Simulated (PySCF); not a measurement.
# C2H8BN: the cost of one run

The runs use PySCF 2.14.0, with density-fitted response routines of our own; the level of theory stands in each step. All values are computed, except where a source is named. Atoms are numbered from 0 throughout.

**1. Starting geometry**

12 atoms, charge 0, multiplicity 1; geometry from: GFN2-xTB. The atoms were then displaced at random by about 0.01 Å, so the start is not that level's minimum.

Bonds of the start (Å): B0–N1 1.35, N1–C2 1.43, N1–C3 1.43, B0–H4 1.20, B0–H5 1.18, C2–H6 1.11, C2–H7 1.11, C2–H8 1.08, C3–H9 1.12, C3–H10 1.07, C3–H11 1.09.

**2. Optimising the geometry at PBE0-D3(BJ)/def2-SVP**

Job settings and geometry (Å):

```
{"job": {"xc": "PBE0", "basis": "def2-SVP", "d3": "d3bj", "grid": 1, "shake": 0.01, "kind": "geom"}, "charge": 0, "multiplicity": 1}
B     -0.819990     1.139650     0.679880
N     -0.117420     0.150320     0.085910
C      1.308450     0.050470     0.133970
C     -0.658240    -0.934170    -0.664540
H     -2.010820     1.156170     0.565760
H     -0.282620     2.013830     1.261340
H      1.639720    -0.888200     0.619430
H      1.754220     0.887330     0.707190
H      1.753560     0.075970    -0.846800
H     -1.775550    -0.838820    -0.675470
H     -0.322640    -0.944340    -1.680420
H     -0.428980    -1.896470    -0.195280
```

Started as:

```console
> OMP_NUM_THREADS=1 python probes_run.py task.json out
```

The driver reads the jobs from task.json and runs them one after another.

**Question.** How long does this first job take on 1 thread of Intel Xeon Platinum 8488C, shared host, and how much memory does it need?

About 11 s, with a peak of 0.4 GiB.
